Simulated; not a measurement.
# Vanadium, beta-Sn type under revPBE: from relaxation to bulk modulus, part 2 of 2

What does revPBE give for vanadium in the beta-Sn type structure? We relax it, solve it on a dense k-mesh, then scale the cell to 7 volumes from 88 to 112 % of the relaxed one and try a fit of the equation of state. Spin polarisation is left out. The k-meshes are 14×14×9 for the relaxation; 24×24×21 for the dense run; 16×16×14 for the volumes.

DFT, revPBE, plane waves (420 eV) with PAW, scalar-relativistic. Earlier steps stand in the parts before.

### 3 The energy on a finer k-mesh

File input.yaml:

```yaml
crystal:
  lattice:
    - [-3.1741171334, 3.1734410321, 1.2393556735]
    - [3.1734410321, -3.1741171334, 1.2393556735]
    - [1.7664036842, 1.7664036842, -1.2405939543]
  atoms:
    - { symbol: V, position: [1.80684e-05, 0.9999819316, 1.0] }
    - { symbol: V, position: [0.7499819316, 0.2500180684, 0.5] }
hamiltonian:
  xc: revpbe
  pseudopotentials:
    kind: paw
    paw:
      V: "pseudopotentials/V.paw"
basis:
  ecutwfc: 420
  fft_grid_basis: typed
kpoints:
  mp_grid: { grid: [24, 24, 21], shift: [0, 0, 0] }
magnetization:
  spin_polarized: false
scf:
  occupations: { method: fermi_dirac, width: 0.1 }
output:
  write_density: true
  write_potential: true
  elf: true
  volumetric_format: npy
```

Standard output (excerpt; [...] marks lines left out):

```text
Warning: RAYON_NUM_THREADS=2 ignored (pool sized by the plan → 2); use --threads N
[...]
Pseudopotentials: kind: paw
Pseudopotential: V, paw, valence charge 13, recommended cutoff 420 eV (normal), <dir>
Functional definition: revPBE
[...]
Crystal: 2 atoms, lattice volume = 27.787 Å³
Basis set: ecut = 420 eV, 551 PW (Γ)
Bands: 17, of which v1, the nominal top of the filled ones, is band 13 counted from 1 (12 counted from 0)
Symmetry: 4 space group operations
Space group: C2/c (ITA 15), of the structure as read, at distance tolerance 3.0e-5 Å
k-points: 3157 of 12096
[...]
SCF iter   1: F=—  HF=-5830.960093 eV  |F-HF|=—  |Δ(HF+E_count)|=         —  Δρ=4.71e-3  dr2=2.83e-3  ethr=1.77e-3  ⟨swp⟩=3.8  Hψ=194651  notcnv=0
[...]
SCF iter   7: F=-5830.960205 eV  HF=-5830.960205 eV  |F-HF|=5.26e-10  |Δ(HF+E_count)|=   5.98e-8  Δρ=1.61e-6  dr2=6.72e-10  ethr=3.85e-10  ⟨swp⟩=1.0  Hψ=142667  notcnv=0
[...]
SCF converged after 7 iterations
Free energy (F): -5830.960205 eV
[...]
E sigma→0 (E₀):  -5830.913494 eV
Entropy (-TS):   -0.093423 eV (-46.711 meV/atom)
Fermi energy:    16.176682 eV
[...]
--- Band table (eV; the first three rows and the last of 3157) ---
  k-point 0: bands = ["-47.8008", "-47.6499", "-21.9355", "-21.3161", "-21.1614", "-21.1450", "-20.9220", "-20.9197", "9.5126", "13.0092", "15.5654", "15.5816", "16.8112", "16.9074", "16.9151", "17.8626", "17.8627"]
[...]
```

Wall time 55 s (2 threads of Intel Xeon Platinum 8488C (Sapphire Rapids), shared host); peak memory 1.4 GiB.

Axes a, b and c in the maps are those of this run's conventional cell (a, b, c = 2.479, 4.995, 8.977 Å).

Density in a lattice plane of the grid's cell (edges 2.48 and 8.98 Å, at 0.250 of the third edge), which holds V.

Ten even steps from ' ' (0.21 e/Å³) to '@' (13.11 e/Å³):
```
            
            
            
        ====
::    ::@@@@
        ====
            
            
            
            
            
            
            
  ====      
::@@@@::    
  ====      
            
            
            
            
```
Columns run along the first of these edges and rows up along the second, over one cell in 6 and 20 even steps from the bottom left corner. Atoms in the plane (fractional): V at (0.25, 0.25), V at (0.75, 0.75).

ELF in the same plane.

Ten even steps from '0' (0.13) to '9' (0.73):
```
433444
555544
033011
300399
811899
300399
033011
555544
433444
222222
444433
544555
011033
399300
899811
399300
011033
544555
444433
222222
```
Columns run along the first of these edges and rows up along the second, over one cell in 6 and 20 even steps from the bottom left corner. Atoms in the plane (fractional): V at (0.25, 0.25), V at (0.75, 0.75).

Both are smooth fields of the valence electrons: close to the nuclei they are not physical.

Outside the cores ELF peaks at 0.56 between the atoms, 1.6 Å from V.

### 4 At 88 % of the relaxed volume

File input.yaml:

```yaml
crystal:
  lattice:
    - [-3.0417055724, 3.0410576753, 1.1876546768]
    - [3.0410576753, -3.0417055724, 1.1876546768]
    - [1.6927163376, 1.6927163376, -1.1888413015]
  atoms:
    - { symbol: V, position: [1.80684e-05, 0.9999819316, 1.0] }
    - { symbol: V, position: [0.7499819316, 0.2500180684, 0.5] }
hamiltonian:
  xc: revpbe
  pseudopotentials:
    kind: paw
    paw:
      V: "pseudopotentials/V.paw"
basis:
  ecutwfc: 420
  fft_grid_basis: typed
kpoints:
  mp_grid: { grid: [16, 16, 14], shift: [0, 0, 0] }
magnetization:
  spin_polarized: false
scf:
  occupations: { method: fermi_dirac, width: 0.1 }
  lower_state_search: "off"
output:
  stress: true
```

Standard output (excerpt; [...] marks lines left out):

```text
Warning: RAYON_NUM_THREADS=2 ignored (pool sized by the plan → 2); use --threads N
[...]
Pseudopotentials: kind: paw
Pseudopotential: V, paw, valence charge 13, recommended cutoff 420 eV (normal), <dir>
Functional definition: revPBE
[...]
Crystal: 2 atoms, lattice volume = 24.452 Å³
Basis set: ecut = 420 eV, 475 PW (Γ)
Bands: 17, of which v1, the nominal top of the filled ones, is band 13 counted from 1 (12 counted from 0)
Symmetry: 4 space group operations
Space group: C2/c (ITA 15), of the structure as read, at distance tolerance 2.9e-5 Å
k-points: 962 of 3584
[...]
SCF iter   1: F=—  HF=-5830.703710 eV  |F-HF|=—  |Δ(HF+E_count)|=         —  Δρ=5.95e-3  dr2=6.09e-3  ethr=1.77e-3  ⟨swp⟩=3.9  Hψ=59902  notcnv=0
[...]
SCF iter   7: F=-5830.702452 eV  HF=-5830.702452 eV  |F-HF|=7.41e-10  |Δ(HF+E_count)|=   5.90e-8  Δρ=2.40e-6  dr2=1.24e-9  ethr=3.85e-10  ⟨swp⟩=2.0  Hψ=56047  notcnv=0
[...]
SCF converged after 7 iterations
Free energy (F): -5830.702452 eV
[...]
E sigma→0 (E₀):  -5830.663400 eV
Entropy (-TS):   -0.078104 eV (-39.052 meV/atom)
Fermi energy:    18.748008 eV
[...]
--- Stress (GPa, compression-positive) ---
       27.630962       0.313070       0.038918
        0.313070      27.630962       0.038918
        0.038918       0.038918      27.188454
  P = ⅓ Tr σ = 27.4835 GPa (274.835 kbar)
```

Wall time 13 s (2 threads of Intel Xeon Platinum 8488C (Sapphire Rapids), shared host); peak memory 0.66 GiB.

### 5 At 92 % of the relaxed volume

Edit input.yaml of step 4 so:

```diff
@@ -2,5 +2,5 @@
   lattice:
-    - [-3.0417055724, 3.0410576753, 1.1876546768]
-    - [3.0410576753, -3.0417055724, 1.1876546768]
-    - [1.6927163376, 1.6927163376, -1.1888413015]
+    - [-3.0871108571, 3.0864532885, 1.2053834797]
+    - [3.0864532885, -3.0871108571, 1.2053834797]
+    - [1.7179844858, 1.7179844858, -1.2065878179]
   atoms:
```

Standard output (excerpt; [...] marks lines left out):

```text
Warning: RAYON_NUM_THREADS=2 ignored (pool sized by the plan → 2); use --threads N
[...]
Pseudopotentials: kind: paw
Pseudopotential: V, paw, valence charge 13, recommended cutoff 420 eV (normal), <dir>
Functional definition: revPBE
[...]
Crystal: 2 atoms, lattice volume = 25.564 Å³
Basis set: ecut = 420 eV, 511 PW (Γ)
Bands: 17, of which v1, the nominal top of the filled ones, is band 13 counted from 1 (12 counted from 0)
Symmetry: 4 space group operations
Space group: C2/c (ITA 15), of the structure as read, at distance tolerance 2.9e-5 Å
k-points: 962 of 3584
[...]
SCF iter   1: F=—  HF=-5830.854287 eV  |F-HF|=—  |Δ(HF+E_count)|=         —  Δρ=5.33e-3  dr2=4.64e-3  ethr=1.77e-3  ⟨swp⟩=3.9  Hψ=59687  notcnv=0
[...]
SCF iter   7: F=-5830.853647 eV  HF=-5830.853647 eV  |F-HF|=5.57e-10  |Δ(HF+E_count)|=   6.25e-8  Δρ=2.07e-6  dr2=9.44e-10  ethr=3.85e-10  ⟨swp⟩=2.0  Hψ=56324  notcnv=0
[...]
SCF converged after 7 iterations
Free energy (F): -5830.853647 eV
[...]
E sigma→0 (E₀):  -5830.812038 eV
Entropy (-TS):   -0.083219 eV (-41.610 meV/atom)
Fermi energy:    17.819248 eV
[...]
--- Stress (GPa, compression-positive) ---
       16.546385       0.113402       0.039459
        0.113402      16.546385       0.039459
        0.039459       0.039459      16.307025
  P = ⅓ Tr σ = 16.4666 GPa (164.666 kbar)
```

It took 14 s on 2 threads of Intel Xeon Platinum 8488C (Sapphire Rapids), shared host; peak memory 0.65 GiB.

### 6 At 96 % of the relaxed volume

Edit input.yaml of step 5 so:

```diff
@@ -2,5 +2,5 @@
   lattice:
-    - [-3.0871108571, 3.0864532885, 1.2053834797]
-    - [3.0864532885, -3.0871108571, 1.2053834797]
-    - [1.7179844858, 1.7179844858, -1.2065878179]
+    - [-3.1312183999, 3.1305514362, 1.2226055705]
+    - [3.1305514362, -3.1312183999, 1.2226055705]
+    - [1.7425304376, 1.7425304376, -1.2238271158]
   atoms:
```

Standard output (excerpt; [...] marks lines left out):

```text
Warning: RAYON_NUM_THREADS=2 ignored (pool sized by the plan → 2); use --threads N
[...]
Pseudopotentials: kind: paw
Pseudopotential: V, paw, valence charge 13, recommended cutoff 420 eV (normal), <dir>
Functional definition: revPBE
[...]
Crystal: 2 atoms, lattice volume = 26.675 Å³
Basis set: ecut = 420 eV, 527 PW (Γ)
Bands: 17, of which v1, the nominal top of the filled ones, is band 13 counted from 1 (12 counted from 0)
Symmetry: 4 space group operations
Space group: C2/c (ITA 15), of the structure as read, at distance tolerance 3.0e-5 Å
k-points: 962 of 3584
[...]
SCF iter   1: F=—  HF=-5830.935646 eV  |F-HF|=—  |Δ(HF+E_count)|=         —  Δρ=4.94e-3  dr2=3.57e-3  ethr=1.77e-3  ⟨swp⟩=3.9  Hψ=59417  notcnv=0
[...]
SCF iter   7: F=-5830.935456 eV  HF=-5830.935456 eV  |F-HF|=5.06e-10  |Δ(HF+E_count)|=   7.08e-8  Δρ=1.94e-6  dr2=8.03e-10  ethr=3.85e-10  ⟨swp⟩=2.0  Hψ=56315  notcnv=0
[...]
SCF converged after 7 iterations
Free energy (F): -5830.935456 eV
[...]
E sigma→0 (E₀):  -5830.891288 eV
Entropy (-TS):   -0.088337 eV (-44.168 meV/atom)
Fermi energy:    16.964910 eV
[...]
--- Stress (GPa, compression-positive) ---
        7.435044      -0.031448       0.036711
       -0.031448       7.435044       0.036711
        0.036711       0.036711       7.376779
  P = ⅓ Tr σ = 7.4156 GPa (74.156 kbar)
```

Run time: 17 s. Hardware: 2 threads of Intel Xeon Platinum 8488C (Sapphire Rapids), shared host; peak memory 0.69 GiB.

### 7 At 100 % of the relaxed volume

Edit input.yaml of step 6 so:

```diff
@@ -2,5 +2,5 @@
   lattice:
-    - [-3.1312183999, 3.1305514362, 1.2226055705]
-    - [3.1305514362, -3.1312183999, 1.2226055705]
-    - [1.7425304376, 1.7425304376, -1.2238271158]
+    - [-3.1741171334, 3.1734410321, 1.2393556735]
+    - [3.1734410321, -3.1741171334, 1.2393556735]
+    - [1.7664036842, 1.7664036842, -1.2405939543]
   atoms:
@@ -26 +26,5 @@
   stress: true
+  write_density: true
+  write_potential: true
+  elf: true
+  volumetric_format: npy
```

Standard output (excerpt; [...] marks lines left out):

```text
Warning: RAYON_NUM_THREADS=2 ignored (pool sized by the plan → 2); use --threads N
[...]
Pseudopotentials: kind: paw
Pseudopotential: V, paw, valence charge 13, recommended cutoff 420 eV (normal), <dir>
Functional definition: revPBE
[...]
Crystal: 2 atoms, lattice volume = 27.787 Å³
Basis set: ecut = 420 eV, 551 PW (Γ)
Bands: 17, of which v1, the nominal top of the filled ones, is band 13 counted from 1 (12 counted from 0)
Symmetry: 4 space group operations
Space group: C2/c (ITA 15), of the structure as read, at distance tolerance 3.0e-5 Å
k-points: 962 of 3584
[...]
SCF iter   1: F=—  HF=-5830.960145 eV  |F-HF|=—  |Δ(HF+E_count)|=         —  Δρ=4.75e-3  dr2=2.90e-3  ethr=1.77e-3  ⟨swp⟩=3.8  Hψ=59314  notcnv=0
[...]
SCF iter   7: F=-5830.960241 eV  HF=-5830.960241 eV  |F-HF|=7.09e-10  |Δ(HF+E_count)|=   5.72e-8  Δρ=1.69e-6  dr2=8.82e-10  ethr=3.85e-10  ⟨swp⟩=4.4  Hψ=83614  notcnv=0
[...]
SCF converged after 7 iterations
Free energy (F): -5830.960241 eV
[...]
E sigma→0 (E₀):  -5830.913530 eV
Entropy (-TS):   -0.093422 eV (-46.711 meV/atom)
Fermi energy:    16.176550 eV
[...]
--- Stress (GPa, compression-positive) ---
       -0.055282      -0.139420       0.032633
       -0.139420      -0.055282       0.032633
        0.032633       0.032633       0.035428
  P = ⅓ Tr σ = -0.0250 GPa (-0.250 kbar)
--- Band table (eV; the first three rows and the last of 962) ---
  k-point 0: bands = ["-47.8002", "-47.6493", "-21.9354", "-21.3157", "-21.1610", "-21.1449", "-20.9209", "-20.9185", "9.5127", "13.0093", "15.5661", "15.5824", "16.8110", "16.9075", "16.9151", "17.8634", "17.8634"]
[...]
```

Wall time 25 s (2 threads of Intel Xeon Platinum 8488C (Sapphire Rapids), shared host); peak memory 0.72 GiB.

### 8 At 104 % of the relaxed volume

Edit input.yaml of step 7 so:

```diff
@@ -2,5 +2,5 @@
   lattice:
-    - [-3.1741171334, 3.1734410321, 1.2393556735]
-    - [3.1734410321, -3.1741171334, 1.2393556735]
-    - [1.7664036842, 1.7664036842, -1.2405939543]
+    - [-3.2158866226, 3.2152016241, 1.2556648552]
+    - [3.2152016241, -3.2158866226, 1.2556648552]
+    - [1.7896485036, 1.7896485036, -1.2569194312]
   atoms:
```

Standard output (excerpt; [...] marks lines left out):

```text
Warning: RAYON_NUM_THREADS=2 ignored (pool sized by the plan → 2); use --threads N
[...]
Pseudopotentials: kind: paw
Pseudopotential: V, paw, valence charge 13, recommended cutoff 420 eV (normal), <dir>
Functional definition: revPBE
[...]
Crystal: 2 atoms, lattice volume = 28.898 Å³
Basis set: ecut = 420 eV, 571 PW (Γ)
Bands: 17, of which v1, the nominal top of the filled ones, is band 13 counted from 1 (12 counted from 0)
Symmetry: 4 space group operations
Space group: C2/c (ITA 15), of the structure as read, at distance tolerance 3.1e-5 Å
k-points: 962 of 3584
[...]
SCF iter   1: F=—  HF=-5830.937913 eV  |F-HF|=—  |Δ(HF+E_count)|=         —  Δρ=4.69e-3  dr2=2.57e-3  ethr=1.77e-3  ⟨swp⟩=3.8  Hψ=59527  notcnv=0
[...]
SCF iter   7: F=-5830.938148 eV  HF=-5830.938148 eV  |F-HF|=1.33e-9  |Δ(HF+E_count)|=   3.65e-8  Δρ=2.03e-6  dr2=1.65e-9  ethr=3.27e-10  ⟨swp⟩=4.1  Hψ=82540  notcnv=0
[...]
SCF converged after 7 iterations
Free energy (F): -5830.938148 eV
[...]
E sigma→0 (E₀):  -5830.888913 eV
Entropy (-TS):   -0.098470 eV (-49.235 meV/atom)
Fermi energy:    15.446912 eV
[...]
--- Stress (GPa, compression-positive) ---
       -6.210273      -0.223501       0.028272
       -0.223501      -6.210273       0.028272
        0.028272       0.028272      -6.004038
  P = ⅓ Tr σ = -6.1415 GPa (-61.415 kbar)
--- Band table (eV; the first three rows and the last of 962) ---
  k-point 0: bands = ["-48.5695", "-48.4408", "-22.6624", "-22.1186", "-21.9814", "-21.9663", "-21.7541", "-21.7520", "8.8855", "12.3943", "14.8760", "14.8906", "15.9986", "16.1567", "16.1613", "17.0665", "17.0671"]
[...]
```

Wall time 17 s (2 threads of Intel Xeon Platinum 8488C (Sapphire Rapids), shared host); peak memory 0.73 GiB.

### 9 At 108 % of the relaxed volume

Edit input.yaml of step 8 so:

```diff
@@ -2,5 +2,5 @@
   lattice:
-    - [-3.2158866226, 3.2152016241, 1.2556648552]
-    - [3.2152016241, -3.2158866226, 1.2556648552]
-    - [1.7896485036, 1.7896485036, -1.2569194312]
+    - [-3.2565983701, 3.2559046998, 1.2715610346]
+    - [3.2559046998, -3.2565983701, 1.2715610346]
+    - [1.8123046873, 1.8123046873, -1.2728314929]
   atoms:
```

Standard output (excerpt; [...] marks lines left out):

```text
Warning: RAYON_NUM_THREADS=2 ignored (pool sized by the plan → 2); use --threads N
[...]
Pseudopotentials: kind: paw
Pseudopotential: V, paw, valence charge 13, recommended cutoff 420 eV (normal), <dir>
Functional definition: revPBE
[...]
Crystal: 2 atoms, lattice volume = 30.010 Å³
Basis set: ecut = 420 eV, 579 PW (Γ)
Bands: 17, of which v1, the nominal top of the filled ones, is band 13 counted from 1 (12 counted from 0)
Symmetry: 4 space group operations
Space group: C2/c (ITA 15), of the structure as read, at distance tolerance 3.1e-5 Å
k-points: 962 of 3584
[...]
SCF iter   1: F=—  HF=-5830.877296 eV  |F-HF|=—  |Δ(HF+E_count)|=         —  Δρ=4.68e-3  dr2=2.51e-3  ethr=1.77e-3  ⟨swp⟩=3.8  Hψ=59492  notcnv=0
[...]
SCF iter   6: F=-5830.877539 eV  HF=-5830.877539 eV  |F-HF|=7.63e-8  |Δ(HF+E_count)|=   5.95e-8  Δρ=8.87e-6  dr2=9.02e-8  ethr=1.68e-10  ⟨swp⟩=4.1  Hψ=85500  notcnv=0
[...]
SCF converged after 6 iterations
Free energy (F): -5830.877539 eV
[...]
E sigma→0 (E₀):  -5830.825789 eV
Entropy (-TS):   -0.103498 eV (-51.749 meV/atom)
Fermi energy:    14.769718 eV
[...]
--- Stress (GPa, compression-positive) ---
      -11.258642      -0.290395       0.024050
       -0.290395     -11.258642       0.024050
        0.024052       0.024052     -10.969996
  P = ⅓ Tr σ = -11.1624 GPa (-111.624 kbar)
--- Band table (eV; the first three rows and the last of 962) ---
  k-point 0: bands = ["-49.2881", "-49.1778", "-23.3440", "-22.8653", "-22.7433", "-22.7289", "-22.5272", "-22.5252", "8.3113", "11.8228", "14.2330", "14.2463", "15.2520", "15.4571", "15.4592", "16.3250", "16.3258"]
[...]
```

Run time: 20 s. Hardware: 2 threads of Intel Xeon Platinum 8488C (Sapphire Rapids), shared host; peak memory 0.72 GiB.

### 10 At 112 % of the relaxed volume

Edit input.yaml of step 9 so:

```diff
@@ -2,5 +2,5 @@
   lattice:
-    - [-3.2565983701, 3.2559046998, 1.2715610346]
-    - [3.2559046998, -3.2565983701, 1.2715610346]
-    - [1.8123046873, 1.8123046873, -1.2728314929]
+    - [-3.2963168988, 3.2956147683, 1.2870694049]
+    - [3.2956147683, -3.2963168988, 1.2870694049]
+    - [1.8344081423, 1.8344081423, -1.2883553581]
   atoms:
@@ -26,5 +26 @@
   stress: true
-  write_density: true
-  write_potential: true
-  elf: true
-  volumetric_format: npy
```

Standard output (excerpt; [...] marks lines left out):

```text
Warning: RAYON_NUM_THREADS=2 ignored (pool sized by the plan → 2); use --threads N
[...]
Pseudopotentials: kind: paw
Pseudopotential: V, paw, valence charge 13, recommended cutoff 420 eV (normal), <dir>
Functional definition: revPBE
[...]
Crystal: 2 atoms, lattice volume = 31.121 Å³
Basis set: ecut = 420 eV, 603 PW (Γ)
Bands: 17, of which v1, the nominal top of the filled ones, is band 13 counted from 1 (12 counted from 0)
Symmetry: 4 space group operations
Space group: C2/c (ITA 15), of the structure as read, at distance tolerance 3.1e-5 Å
k-points: 962 of 3584
[...]
SCF iter   1: F=—  HF=-5830.785153 eV  |F-HF|=—  |Δ(HF+E_count)|=         —  Δρ=4.66e-3  dr2=2.57e-3  ethr=1.77e-3  ⟨swp⟩=3.7  Hψ=59456  notcnv=0
[...]
SCF iter   6: F=-5830.785359 eV  HF=-5830.785359 eV  |F-HF|=4.71e-8  |Δ(HF+E_count)|=   2.97e-8  Δρ=7.29e-6  dr2=5.75e-8  ethr=2.26e-10  ⟨swp⟩=2.0  Hψ=53817  notcnv=0
[...]
SCF converged after 6 iterations
Free energy (F): -5830.785359 eV
[...]
E sigma→0 (E₀):  -5830.731096 eV
Entropy (-TS):   -0.108526 eV (-54.263 meV/atom)
Fermi energy:    14.139532 eV
[...]
--- Stress (GPa, compression-positive) ---
      -15.388296      -0.344106       0.020560
       -0.344106     -15.388296       0.020560
        0.020561       0.020561     -15.047425
  P = ⅓ Tr σ = -15.2747 GPa (-152.747 kbar)
```

It took 15 s on 2 threads of Intel Xeon Platinum 8488C (Sapphire Rapids), shared host; peak memory 0.73 GiB.

### 11 Energy and pressure against volume

The cell was scaled evenly, with its shape and the fractional positions fixed.

```csv
V (Å³/atom),E − E₀ (meV/atom),P from the stress (GPa),P from the fit (GPa)
12.226,125.1,27.48,27.16
12.782,50.8,16.47,16.09
13.338,11.1,7.42,7.04
13.893,0.0,-0.03,-0.39
14.449,12.3,-6.14,-6.50
15.005,43.9,-11.16,-11.52
15.561,91.2,-15.27,-15.67
```

A third-order Birch-Murnaghan fit gives V₀ = 13.861 Å³/atom, B₀ = 170 GPa and B₀′ = 3.9; it misses no point by more than 0.03 meV/atom.

The fit is made to E(σ → 0), while the stress belongs to the free energy F; that is one source of the offset between the two pressures.

### 12 Outcome

This closing draws on all 2 parts.

| quantity | value |
| --- | --- |
| space group (spins left aside) | Fddd (No. 70) |
| conventional cell | a = 2.479 Å, b = 4.995 Å, c = 8.977 Å |
| volume | 13.893 Å³/atom |
| shortest distance | 2.479 Å |
| gap on the mesh | none (levels filled in part) |
| relative to bcc | +103 meV/atom |
| highest ELF outside the cores | 0.56, 1.61 Å from the nearest atom |
| V₀, B₀, B₀′ | 13.861 Å³/atom, 170 GPa, 3.9 |

In words: The relaxation shrank the cell by 4.3 % in volume. What began as beta-Sn type has relaxed into Fddd. What follows belongs to that structure, not to the type named at the start. The mesh has less symmetry than the lattice, which may have let the distortion in. Against the reference form of vanadium (bcc, computed apart with the same settings) it stands 103 meV/atom higher. Levels at the Fermi energy are filled in part, as in a metal. B₀ comes out at 170 GPa; letting shape and positions relax at each volume could only lower it.
